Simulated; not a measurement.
# interstitial Li in W: molecular dynamics, part 2 of 3

Purpose: to see whether the interstitial stays in its void or moves on. The start is relaxed first. Runs: 130 steps of 1 fs under a Nosé-Hoover thermostat at 900 K; 220 steps of 1 fs under a Nosé-Hoover thermostat at 1260 K. The host cell (bcc) has 16 atoms; the extra atom is the last.

DFT LDA, plane waves, PAW, scalar-relativistic, no spin polarisation. Earlier steps stand in the parts before.

### Step 5. What the atoms did

The trajectory, every 7 steps (energies from step 0); msd is the mean square displacement from the start, the centre of mass held:

```
time (fs)  T (K)  potential energy change (meV/atom)  conserved energy change (meV/atom)  msd Li (Å²)  msd W (Å²)
      0.0    900                                 0.0                                0.00        0.000       0.000
      7.0    807                                11.4                                0.03        0.035       0.000
     14.0    660                                29.4                                0.04        0.098       0.002
     21.0    519                                46.8                                0.04        0.134       0.004
     28.0    423                                58.9                                0.05        0.117       0.006
     35.0    382                                64.5                                0.01        0.071       0.008
     42.0    275                                78.3                                0.07        0.059       0.010
     49.0    276                                78.9                                0.01        0.079       0.012
     56.0    234                                85.2                                0.08        0.120       0.013
     63.0    316                                76.4                                0.01        0.141       0.014
     70.0    342                                75.1                                0.07        0.179       0.014
     77.0    473                                61.7                                0.01        0.226       0.014
     84.0    507                                61.0                                0.06        0.290       0.013
     91.0    584                                55.6                                0.02        0.342       0.013
     98.0    576                                61.2                                0.05        0.378       0.013
    105.0    549                                69.1                                0.07        0.362       0.013
    112.0    618                                65.7                                0.04        0.273       0.012
    119.0    656                                67.0                                0.05        0.173       0.012
    126.0    721                                65.4                                0.06        0.116       0.012
    130.0    802                                59.7                                0.02        0.115       0.012
```

time (fs), T (K) and a bar:
```
      0.0        900 ##############################
      6.0        828 ###########################
     11.0        721 ######################
     17.0        600 ################
     23.0        481 ###########
     28.0        423 ########
     34.0        394 #######
     40.0        296 ##
     45.0        273 #
     51.0        260 #
     57.0        241 
     62.0        309 ###
     68.0        324 ####
     73.0        399 #######
     79.0        489 ###########
     85.0        515 ############
     90.0        575 ###############
     96.0        590 ################
    102.0        549 ##############
    107.0        562 ###############
    113.0        629 ##################
    119.0        656 ###################
    124.0        686 ####################
    130.0        802 ##########################
```

Pair distribution over the second half of the run:

```
r (Å)  g W–W  g W–Li
 0.68   0.00    0.00
 0.84   0.00    0.00
 1.00   0.00    0.00
 1.16   0.00    0.00
 1.32   0.00    0.00
 1.48   0.00    0.00
 1.64   0.00    0.00
 1.80   0.00    1.45
 1.96   0.00    2.19
 2.12   0.00    1.08
 2.28   0.17    1.14
 2.44   0.40    1.38
 2.60   2.56    1.41
 2.76   4.64    1.54
 2.92   1.54    0.91
 3.08   1.97    0.56
```

First peaks of g(r) (not always the tallest), and, where a minimum follows, the mean number of second-named atoms round a first-named one up to the next minimum:

```
pair  peak (Å)  height  minimum (Å)  neighbours
 W–W      2.76     4.6            -           -
W–Li      1.88     2.5            -           -
```

### Step 6. Positions and forces

Extended XYZ, with forces in eV/Å:

```xyz
17
Lattice="6.320 0.000 0.000 0.000 6.320 0.000 0.000 0.000 6.320" Properties=species:S:1:pos:R:3:forces:R:3 pbc="T T T" time_fs=22.0 T=500 dE=0.8362
W     0.011    0.040    0.073   -0.268    0.256   -0.882
W     3.271    0.102   -0.031   -0.768   -1.032   -0.027
W     0.004    3.217    0.027    0.223   -0.113    1.128
W     0.007    0.043    3.241   -0.766    2.038    0.307
W     1.506    1.584    1.648    0.724    1.804    0.079
W     3.115    3.127    0.018    0.614    1.121    0.230
W     3.151    0.066    3.129    0.524   -0.111    1.282
W     4.732    1.631    1.552   -0.588   -0.285    0.616
W    -0.331    2.888    3.422    1.692   -1.423   -0.695
W     1.819    5.042    1.364    0.697   -1.491   -0.434
W     1.600    1.575    4.832   -0.379    0.383   -0.846
W     3.155    3.219    3.178   -1.301   -0.051   -0.358
W     4.794    4.808    1.605   -0.887   -0.326   -0.256
W     4.687    1.626    4.842   -0.933   -1.943    0.397
W     1.559    4.736    4.772    1.152    0.560    0.603
W     4.781    4.759    4.767   -1.050    0.772    0.179
Li    0.548    4.359    2.741    1.317   -0.158   -1.322
17
Lattice="6.320 0.000 0.000 0.000 6.320 0.000 0.000 0.000 6.320" Properties=species:S:1:pos:R:3:forces:R:3 pbc="T T T" time_fs=43.0 T=271 dE=1.3413
W     0.027    0.025    0.093   -0.356    0.425   -1.322
W     3.291    0.074   -0.034   -1.238   -0.922    0.004
W     0.003    3.223   -0.003    0.065   -0.148    1.425
W     0.001    0.087    3.291   -0.262   -0.986   -0.549
W     1.472    1.549    1.666    1.264    2.253   -0.133
W     3.058    3.097    0.024    1.177    1.643    0.020
W     3.164    0.092    3.101    0.698   -0.171    1.856
W     4.748    1.664    1.519   -1.001   -0.593    0.951
W    -0.328    2.876    3.398    1.671    0.335   -0.008
W     1.818    5.036    1.421    3.249    0.577   -2.808
W     1.614    1.541    4.848   -0.537    0.495   -1.004
W     3.153    3.233    3.162   -1.070   -0.104   -0.267
W     4.793    4.846    1.577   -0.660   -0.686    0.392
W     4.690    1.658    4.857   -1.075   -2.477    0.213
W     1.561    4.704    4.772    0.807    0.739   -0.274
W     4.792    4.765    4.758   -1.323    0.718    0.097
Li    0.663    4.191    2.465   -1.409   -1.098    1.407
17
Lattice="6.320 0.000 0.000 0.000 6.320 0.000 0.000 0.000 6.320" Properties=species:S:1:pos:R:3:forces:R:3 pbc="T T T" time_fs=65.0 T=321 dE=1.2970
W     0.035    0.018    0.085   -0.207    0.382   -0.840
W     3.283    0.024   -0.036   -1.023    0.355   -0.110
W     0.004    3.225   -0.002   -0.313   -0.261    0.715
W    -0.013    0.114    3.332    0.228   -2.217   -1.431
W     1.466    1.564    1.681    1.450    1.306   -0.534
W     3.026    3.104    0.031    1.622    1.138   -0.335
W     3.194    0.116    3.115    0.265   -0.313    1.535
W     4.740    1.684    1.506   -0.941   -0.751    1.035
W    -0.297    2.854    3.384    0.155    0.641    1.484
W     1.874    5.030    1.434    1.756    1.277   -1.642
W     1.617    1.518    4.841   -0.444    0.717   -0.660
W     3.125    3.245    3.138   -0.221   -0.271    0.112
W     4.777    4.870    1.555    0.101   -0.991    0.910
W     4.667    1.634    4.877   -0.524   -1.325   -0.400
W     1.583    4.687    4.766    0.112    0.810   -0.592
W     4.772    4.787    4.750   -0.791   -0.136   -0.049
Li    0.680    4.021    2.307   -1.224   -0.361    0.803
17
Lattice="6.320 0.000 0.000 0.000 6.320 0.000 0.000 0.000 6.320" Properties=species:S:1:pos:R:3:forces:R:3 pbc="T T T" time_fs=87.0 T=537 dE=1.0013
W     0.038    0.022    0.055   -0.110    0.216    0.223
W     3.250   -0.020   -0.043    0.021    2.209   -0.774
W    -0.003    3.220    0.018   -0.360   -0.347   -0.070
W    -0.022    0.090    3.339    0.550   -1.450   -1.835
W     1.496    1.616    1.683    0.714    0.359   -0.678
W     3.034    3.141    0.030    1.629    0.111   -0.690
W     3.232    0.133    3.169   -0.691   -0.512    0.439
W     4.708    1.686    1.519   -0.144   -0.706    0.897
W    -0.265    2.835    3.414   -0.370    0.114    1.921
W     1.967    5.043    1.414   -2.238   -1.022    1.209
W     1.610    1.511    4.817   -0.189    0.886   -0.109
W     3.089    3.250    3.116    0.491   -0.400    0.551
W     4.761    4.872    1.554   -0.425   -0.559    0.494
W     4.630    1.575    4.888    0.347    0.303   -0.603
W     1.610    4.690    4.745   -0.831    0.613   -0.445
W     4.731    4.808    4.740    0.223   -1.155   -0.023
Li    0.419    4.115    2.261    1.382    1.341   -0.506
17
Lattice="6.320 0.000 0.000 0.000 6.320 0.000 0.000 0.000 6.320" Properties=species:S:1:pos:R:3:forces:R:3 pbc="T T T" time_fs=108.0 T=571 dE=1.1636
W     0.038    0.030    0.027   -0.096   -0.181    0.912
W     3.213   -0.014   -0.068    0.536    2.638   -0.603
W    -0.018    3.208    0.041    0.033   -0.020    0.372
W    -0.019    0.032    3.303    0.179    1.209   -0.984
W     1.545    1.679    1.669   -0.380   -0.628   -0.720
W     3.082    3.183    0.012    1.054   -0.621   -0.753
W     3.256    0.138    3.236   -1.589   -0.801   -1.102
W     4.671    1.671    1.555    0.837   -0.493    0.580
W    -0.234    2.832    3.478    0.153    1.648   -0.978
W     2.028    5.042    1.412   -2.482   -0.985    1.016
W     1.596    1.526    4.789   -0.064    0.812    0.478
W     3.063    3.246    3.106    1.144   -0.451    0.996
W     4.734    4.857    1.566   -0.237   -0.627    0.192
W     4.598    1.518    4.886    1.320    1.561   -0.405
W     1.618    4.709    4.713   -1.296    0.315    0.294
W     4.692    4.802    4.730    1.060   -1.424    0.274
Li    0.446    4.443    2.317   -0.170   -1.950    0.431
17
Lattice="6.320 0.000 0.000 0.000 6.320 0.000 0.000 0.000 6.320" Properties=species:S:1:pos:R:3:forces:R:3 pbc="T T T" time_fs=130.0 T=802 dE=1.0143
W     0.036    0.035    0.018   -0.166   -0.397    0.837
W     3.183    0.056   -0.108    0.047    0.713    1.224
W    -0.036    3.192    0.075    0.312    0.162   -0.153
W    -0.009   -0.015    3.231    0.273    0.656   -0.846
W     1.593    1.737    1.635   -0.965   -1.585   -0.577
W     3.163    3.218   -0.026   -0.266   -0.726   -0.119
W     3.243    0.123    3.287   -1.624   -0.892   -2.169
W     4.649    1.640    1.612    1.390   -0.217   -0.053
W    -0.203    2.857    3.540   -1.485   -0.145   -0.364
W     2.029    5.018    1.436   -2.443    0.731   -0.462
W     1.579    1.563    4.768    0.091    0.198    0.962
W     3.062    3.230    3.120    1.541   -0.353    1.081
W     4.702    4.824    1.586    1.577   -0.308    0.228
W     4.597    1.491    4.873    2.066    2.021   -0.401
W     1.596    4.740    4.684   -1.049    0.101    1.061
W     4.673    4.761    4.726    1.251   -0.412    0.694
Li    0.624    4.104    2.375   -0.550    0.454   -0.944
```

On run 1: Against a set 900 K the second half averages 556 K, going from 321 to 802 K over that half; 65 meV/atom has gone into potential energy, and a thermostat that acts over some 100 fs has not made it up in 130 fs. The conserved energy strays from its start by at most 0.08 meV/atom, 0.1 % of the mean kinetic energy, which is good for a step of 1 fs. No atom gets farther than 0.62 Å from its start, with the drift of the whole removed, against a typical distance of 2.6 Å between sites at the start. The interstitial Li17 strays up to 0.62 Å from where this run began and ends 0.34 Å from it (the host's drift taken out), so it has kept its site.

### Step 7. Run 2

220 steps of 1 fs under a Nosé-Hoover thermostat at 1260 K, starting from the last frame of an earlier run, with new velocities.

input.yaml reads:

```yaml
accuracy: low
crystal:
  lattice:
    - [6.32, 0.0, 0.0]
    - [0.0, 6.32, 0.0]
    - [0.0, 0.0, 6.32]
  atoms:
    - { symbol: W, position: [0.00569256, 0.00553209, 0.00278636] }
    - { symbol: W, position: [0.50355812, 0.0089028, -0.01712925] }
    - { symbol: W, position: [-0.00573404, 0.50511318, 0.01182432] }
    - { symbol: W, position: [-0.00146819, -0.00236302, 0.51127783] }
    - { symbol: W, position: [0.25204935, 0.27478335, 0.25864867] }
    - { symbol: W, position: [0.50052022, 0.5091431, -0.00419205] }
    - { symbol: W, position: [0.5131995, 0.01943053, 0.52002506] }
    - { symbol: W, position: [0.73563469, 0.25948689, 0.25505625] }
    - { symbol: W, position: [-0.03208556, 0.45211508, 0.56013107] }
    - { symbol: W, position: [0.32100329, 0.79399642, 0.22715543] }
    - { symbol: W, position: [0.24983285, 0.24738673, 0.75449792] }
    - { symbol: W, position: [0.48448614, 0.51112314, 0.4936396] }
    - { symbol: W, position: [0.74401344, 0.76336086, 0.25098464] }
    - { symbol: W, position: [0.7273535, 0.23595751, 0.77097776] }
    - { symbol: W, position: [0.25251715, 0.74993861, 0.74111476] }
    - { symbol: W, position: [0.73946621, 0.75332536, 0.74779762] }
    - { symbol: Li, position: [0.09875394, 0.64942869, 0.37578093] }
basis:
  ecutwfc: 420.0
kpoints:
  mp_grid: { grid: [2, 2, 2] }
hamiltonian:
  xc: lda
scf:
  occupations: { method: fermi_dirac, width: 0.05 }
  lower_state_search: "off"
md:
  timestep: 1
  n_steps: 220
  ensemble: nvt_nose_hoover
  temperature: 1260.0
  initial_velocities: maxwell_boltzmann
  seed: 624587
  nose_hoover: { tau: 50.0, chain_length: 3 }
```

Launch:

```sh
$ dft run input.yaml --threads 2 --pin off --max-ram 5120MiB --backend cpu --events-out ev --progress --plain --runs-dir out
```

The log of the run, cut to the lines that bear on the results:

```text
Warning: md: disabling space-group detection — thermal motion breaks the input geometry's symmetry, so no spatial operation reduces the k-mesh or symmetrises the density; time reversal is kept, so that k and −k are solved as one point where they differ and the mesh holds both, and exact [...]
Warning: RAYON_NUM_THREADS=2 ignored (pool sized by the plan → 2); use --threads N
[...]
Pseudopotentials: kind: paw
Pseudopotential: W, paw, valence charge 14, recommended cutoff 420 eV (normal), W.paw
Pseudopotential: Li, paw, valence charge 3, recommended cutoff 420 eV (normal), Li.paw
[...]
md step    32: t =    32.00 fs  T =  1037.6 K  F+E_penalty+E_count = -162271.40687823 eV  E_kin = 2.145967 eV  conserved = -162269.30834269 eV  (3 SCF iters)
[...]
md step    48: t =    48.00 fs  T =   855.7 K  F+E_penalty+E_count = -162270.90238725 eV  E_kin = 1.769710 eV  conserved = -162269.30821616 eV  (2 SCF iters)
[...]
md step    62: t =    62.00 fs  T =   799.8 K  F+E_penalty+E_count = -162270.56315534 eV  E_kin = 1.654061 eV  conserved = -162269.30812218 eV  (3 SCF iters)
md step    63: t =    63.00 fs  T =   808.9 K  F+E_penalty+E_count = -162270.55985002 eV  E_kin = 1.672880 eV  conserved = -162269.30815550 eV  (2 SCF iters)
```

### Step 8. More of the same log: dynamics from the last frame of the run before

The log, continued, cut to the lines that bear on the results:

```text
md step    64: t =    64.00 fs  T =   818.8 K  F+E_penalty+E_count = -162270.55730496 eV  E_kin = 1.693459 eV  conserved = -162269.30818530 eV  (3 SCF iters)
[...]
md step    77: t =    77.00 fs  T =   994.2 K  F+E_penalty+E_count = -162270.54565926 eV  E_kin = 2.056175 eV  conserved = -162269.30797147 eV  (2 SCF iters)
[...]
  atom   5  W     -0.58781897    -0.54759465     1.00747578
  atom   6  W      0.93702836     0.52051022     1.68489914
  atom   7  W     -3.44563016    -0.15486947     1.47496198
  atom   8  W      1.02548107     1.50348753    -1.51451699
[...]
--- Band table (eV; the first three rows and the last of 8) ---
[...]
--- MD trajectory: 220 steps, t = 0.0 → 220.0 fs ---
  final state: T = 1284.0 K   F+E_penalty+E_count = -162270.19593167 eV   E_kin = 2.655432 eV
  conserved energy: peak-to-peak 3.633e-3 eV (2.137e-4 eV/atom) over 220.0 fs
```

It took 18 min on 2 threads of Arm Neoverse V1, shared host; peak memory 0.85 GiB.

### Step 9. What the atoms did

One step in 12; energies are changes from step 0; msd is the mean square displacement from the start, the centre of mass held:

```
time (fs)  T (K)  potential energy change (meV/atom)  conserved energy change (meV/atom)  msd Li (Å²)  msd W (Å²)
      0.0   1260                                 0.0                                0.00        0.000       0.000
     12.0   1199                                 7.5                                0.00        0.063       0.002
     24.0   1097                                21.0                                0.01        0.205       0.008
     36.0   1004                                35.3                                0.00        0.293       0.017
     48.0    856                                59.5                                0.01        0.319       0.028
     60.0    785                                78.8                                0.02        0.423       0.038
     72.0    911                                81.5                                0.02        0.648       0.046
     84.0   1149                                74.8                                0.00        0.714       0.054
     96.0   1145                                92.8                                0.02        0.732       0.060
    108.0   1131                               104.6                                0.06        0.846       0.065
    120.0   1528                                64.5                               -0.05        1.223       0.068
    132.0   1424                                81.6                                0.07        1.584       0.071
    144.0   1503                                72.0                                0.00        0.976       0.076
    156.0   1257                                98.9                                0.02        1.258       0.080
    168.0   1175                               105.9                               -0.03        2.079       0.083
    180.0    946                               132.4                                0.07        2.317       0.084
    192.0   1201                               103.1                                0.00        1.618       0.084
    204.0   1267                                98.5                                0.03        1.530       0.083
    216.0   1449                                80.0                               -0.11        2.054       0.081
    220.0   1284                               101.1                                0.05        2.208       0.080
```

time (fs), T (K) and a bar:
```
      0.0       1260 ###################
     10.0       1214 #################
     19.0       1137 ##############
     29.0       1060 ###########
     38.0        985 ########
     48.0        856 ###
     57.0        776 
     67.0        851 ###
     77.0        994 #########
     86.0       1178 ################
     96.0       1145 ###############
    105.0       1097 #############
    115.0       1356 #######################
    124.0       1525 ##############################
    134.0       1489 ############################
    143.0       1537 ##############################
    153.0       1281 ####################
    163.0       1222 ##################
    172.0       1070 ############
    182.0        992 #########
    191.0       1195 #################
    201.0       1247 ###################
    210.0       1389 ########################
    220.0       1284 ####################
```

Pair distribution over the second half of the run:

```
r (Å)  g W–W  g W–Li
 0.68   0.00    0.00
 0.84   0.00    0.00
 1.00   0.00    0.00
 1.16   0.00    0.00
 1.32   0.00    0.00
 1.48   0.00    0.00
 1.64   0.00    0.13
 1.80   0.00    1.00
 1.96   0.00    2.03
 2.12   0.00    2.50
 2.28   0.03    1.72
 2.44   0.74    0.41
 2.60   3.12    0.86
 2.76   3.56    0.88
 2.92   1.98    1.02
 3.08   2.05    1.51
```

First peaks of g(r) (not always the tallest), and, where a minimum follows, the mean number of second-named atoms round a first-named one up to the next minimum:

```
pair  peak (Å)  height  minimum (Å)  neighbours
 W–W      2.68     3.9            -           -
W–Li      2.20     2.6         2.44         0.3
```

[end of part 2 of 3]
